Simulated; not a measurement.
# AsF3 (triplet): geometry optimisation

Computed with an electronic-structure code, Gaussian basis. Level: UKS PBE0/def2-TZVP.

## (1) Where the work starts

4 atoms, charge 0, spin multiplicity 3.

Atoms are counted from 1 here; the program's logs count them from 0.

Bond lengths: As1–F2 1.714 Å, As1–F3 1.952 Å, As1–F4 1.952 Å. Angles: F2–As1–F3 91.5°, F2–As1–F4 91.5°, F3–As1–F4 176.9°.

As a file:

```
As   -0.2312   -0.0006   -0.0170
F     1.4780    0.0037    0.1084
F    -0.2877    1.9501   -0.0262
F    -0.2786   -1.9516   -0.0154
```

The start was built by rule and, where that kept it together, relaxed with GFN2-xTB. Sticks and bond lists go by distance. No spin-orbit coupling is included. 

## (2) Relaxation

Input file in.yaml:

```yaml
crystal:
  periodic: [false, false, false]
  atoms:
    - {symbol: As, position_ang: [-0.231167, -0.000586, -0.016957]}
    - {symbol: F, position_ang: [1.477990, 0.003744, 0.108419]}
    - {symbol: F, position_ang: [-0.287730, 1.950140, -0.026169]}
    - {symbol: F, position_ang: [-0.278638, -1.951575, -0.015377]}
basis:
  gaussian: {orbitals: def2-TZVP}
magnetization: {spin_polarized: true, initial_magnetization: 2}
hamiltonian: {xc: pbe0}
relax: {f_tol: 0.004, max_steps: 80}
```

Launch:

```
$ dft run in.yaml --threads 1 --pin off --events-out ev --progress --plain --max-ram 2176MiB
```

What time and memory should one allow on 1 thread of Intel Xeon Platinum 8488C, shared host?

About 46 s, with a peak of 0.37 GiB.
